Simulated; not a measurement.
# Ga2GeSe3: from a guess to a relaxed structure, part 3 of 3

The task: take a trial cell of Ga2GeSe3 to zero force and stress.

DFT PBE, scalar-relativistic, plane waves, PAW. The steps go on from the part before.

### 6 Relaxation repeated from the relaxed cell

input.yaml

```yaml
crystal:
  lattice:
    - [4.9908489937, 0.0, 0.0]
    - [0.0, 4.9908489937, 0.0]
    - [0.0, 0.0, 7.3162404009]
  atoms:
    - { symbol: Ga, position: [0.5, 0.0, 0.964980307] }
    - { symbol: Ga, position: [0.0, 0.5, 0.964980307] }
    - { symbol: Ge, position: [0.5, 0.5, 0.7420381621] }
    - { symbol: Se, position: [0.5, 0.0, 0.6234740591] }
    - { symbol: Se, position: [0.0, 0.5, 0.6234740591] }
    - { symbol: Se, position: [0.0, 0.0, 0.0816168057] }
basis:
  ecutwfc: 420
kpoints:
  mp_grid: { grid: [8, 8, 6] }
hamiltonian:
  xc: pbe
scf:
  occupations: { method: gaussian, width: 0.1 }
output:
  forces: true
  stress: true
  eigenvalues: true
relax:
  adjacent_minimum: "off"
  f_tol: 0.01
  max_steps: 80
  cell: { stress_tol: 0.05 }
```

The run is started by

```console
dft run input.yaml --threads 1 --pin off --max-ram 2560MiB --backend cpu --events-out ev --progress --plain --runs-dir out
```

Log:

```text
Warning: RAYON_NUM_THREADS=1 ignored (pool sized by the plan → 1); use --threads N
Engine: dft, x86_64-unknown-linux-gnu
Pseudopotentials: kind: paw
Pseudopotential: Ga, paw, valence charge 13, recommended cutoff 420 eV (normal), Ga.paw
Pseudopotential: Ge, paw, valence charge 14, recommended cutoff 420 eV (normal), Ge.paw
Pseudopotential: Se, paw, valence charge 16, recommended cutoff 420 eV (normal), Se.paw
Functional definition: PBE
  parameter kappa = 0.804
  parameter beta = 0.06672455060314922
  exchange = pbe_x(kappa = kappa, mu = beta*pi^2/3)
  correlation = pbe_c(beta = beta)
Crystal: 6 atoms, lattice volume = 182.237 Å³
Basis set: ecut = 420 eV, 3565 PW (Γ), exchange–correlation on 72×72×100 points (8 copies of the dense FFT grid, shifted against one another)
Bands: 53, of which v1, the nominal top of the filled ones, is band 44 counted from 1 (43 counted from 0)
Symmetry: 8 space group operations
Space group: P4mm (ITA 99), of the structure as read, at distance tolerance 5.7e-5 Å
k-points: 60 of 384 (time reversal used)
Non-local potential: Ga, projectors of the file, l = 0: 2, l = 1: 2, l = 2: 3, l = 3: 1
Non-local potential: Ge, projectors of the file, l = 0: 2, l = 1: 2, l = 2: 3, l = 3: 1
Non-local potential: Se, projectors of the file, l = 0: 2, l = 1: 2, l = 2: 3, l = 3: 1
PAW form: soft (Blöchl's): semilocal exchange-correlation on the pseudo side does not see the compensation charge
PAW one-centre angular grid: Ga, 590 points (default); XC on 64 Gauss nodes
PAW one-centre angular grid: Ge, 590 points (default); XC on 64 Gauss nodes
PAW one-centre angular grid: Se, 590 points (default); XC on 64 Gauss nodes
Initial density: superposition of atomic densities (neutral atoms: chi_scale 0, normalization atom), corrected by the library's trained network
Initial wavefunctions: pseudopotential atomic-orbital guess
Functional: x = pbe(κ = 0.804, μ = 0.2195149727645171), c = pbe(β = 0.06672455060314922)
SCF iter   1: F=—  HF=-28268.031876 eV  |F-HF|=—  |Δ(HF+E_count)|=         —  Δρ=2.52e-3  dr2=2.81e-2  ethr=1.77e-3  ⟨swp⟩=6.0  Hψ=11218  notcnv=0  defer=12
preconditioner: auto → LDOS  [metal: Δε(μ)=0.020 eV  Ē_g=12.839 eV  σ=0.100 eV  W_gap=0.11  n_scr=36 (ndim 8)  ℏωp=19.1 eV  f_vac=0.243  D(μ)=3.07/eV (n_scr^D=16)  β→1.0]
SCF iter   2: F=—  HF=-28268.030510 eV  |F-HF|=—  |Δ(HF+E_count)|=   1.37e-3  Δρ=1.98e-3  dr2=2.01e-2  ethr=3.19e-5  ⟨swp⟩=2.0  Hψ=6368  notcnv=0  defer=149
SCF iter   3: F=—  HF=-28268.025524 eV  |F-HF|=—  |Δ(HF+E_count)|=   4.99e-3  Δρ=4.80e-4  dr2=1.16e-3  ethr=2.28e-5  ⟨swp⟩=3.0  Hψ=5542  notcnv=0  defer=149
SCF iter   4: F=—  HF=-28268.025376 eV  |F-HF|=—  |Δ(HF+E_count)|=   1.48e-4  Δρ=1.67e-4  dr2=1.10e-4  ethr=1.31e-6  ⟨swp⟩=2.5  Hψ=4199  notcnv=0  defer=149
SCF iter   5: F=—  HF=-28268.025356 eV  |F-HF|=—  |Δ(HF+E_count)|=   2.00e-5  Δρ=7.10e-5  dr2=1.11e-5  ethr=1.26e-7  ⟨swp⟩=2.0  Hψ=4717  notcnv=0  defer=149
SCF iter   6: F=—  HF=-28268.025335 eV  |F-HF|=—  |Δ(HF+E_count)|=   2.06e-5  Δρ=2.51e-5  dr2=2.39e-6  ethr=1.27e-8  ⟨swp⟩=2.0  Hψ=4729  notcnv=0  defer=138
SCF iter   7: F=—  HF=-28268.025334 eV  |F-HF|=—  |Δ(HF+E_count)|=   1.05e-6  Δρ=9.77e-6  dr2=1.34e-7  ethr=2.71e-9  ⟨swp⟩=2.0  Hψ=4749  notcnv=0  defer=138
SCF iter   8: F=-28268.025334 eV  HF=-28268.025334 eV  |F-HF|=1.85e-8  |Δ(HF+E_count)|=   2.30e-8  Δρ=2.82e-6  dr2=2.93e-8  ethr=1.14e-10  ⟨swp⟩=9.7  Hψ=13362  notcnv=0
SCF 1 converged in 8 iterations: F = -28268.025334 eV  dr2 = 2.93e-8
relax step   1: F+E_penalty+E_count = -28268.02533437 eV  Δ(F+E_penalty+E_count) = +0.000e0 eV  max|allowed force component| = 2.768e-4 eV/Å  Δτ_max = 0.0000 Å  P = -0.006 GPa  Ω = 182.237 Å³  (8 SCF iters, dr2 threshold 1.00e-7 eV, accepted)
Initial density: handed on by an earlier stage of this run
Initial wavefunctions: pseudopotential atomic-orbital guess (no wavefunctions were taken with the density)
```

Run time: 1.9 min. Hardware: 1 thread of Intel Xeon at 2.50GHz (Skylake/Cascade Lake), shared host.

Time ran out before the run ended; nothing from it is used below.

### 7 What came out

What follows sums up all 3 parts. Changes of volume or cell count from the first structure of part 1.

| quantity | value |
| --- | --- |
| symmetry at the end (tolerance 0.05 Å) | space group P4mm (No. 99) |
| conventional cell | a = 4.991 Å, b = 4.991 Å, c = 7.316 Å, α = 90.00°, β = 90.00°, γ = 90.00° |
| volume | 30.37 Å³/atom |
| energy over the elements | +0.04 eV/atom |
| gap on the mesh | none (metal) |

**Reading.** The space group P4mm (No. 99) is kept, and the volume per atom grows by 32.6 % from the first guess. The formation energy of this structure is too near zero to say whether it is bound against the elements. No finished test with a distortion of lower symmetry is shown, so the end may be a saddle point. Layers here are held mostly by dispersion, which this level lacks, so their spacing and the stiffness across them are unreliable there.
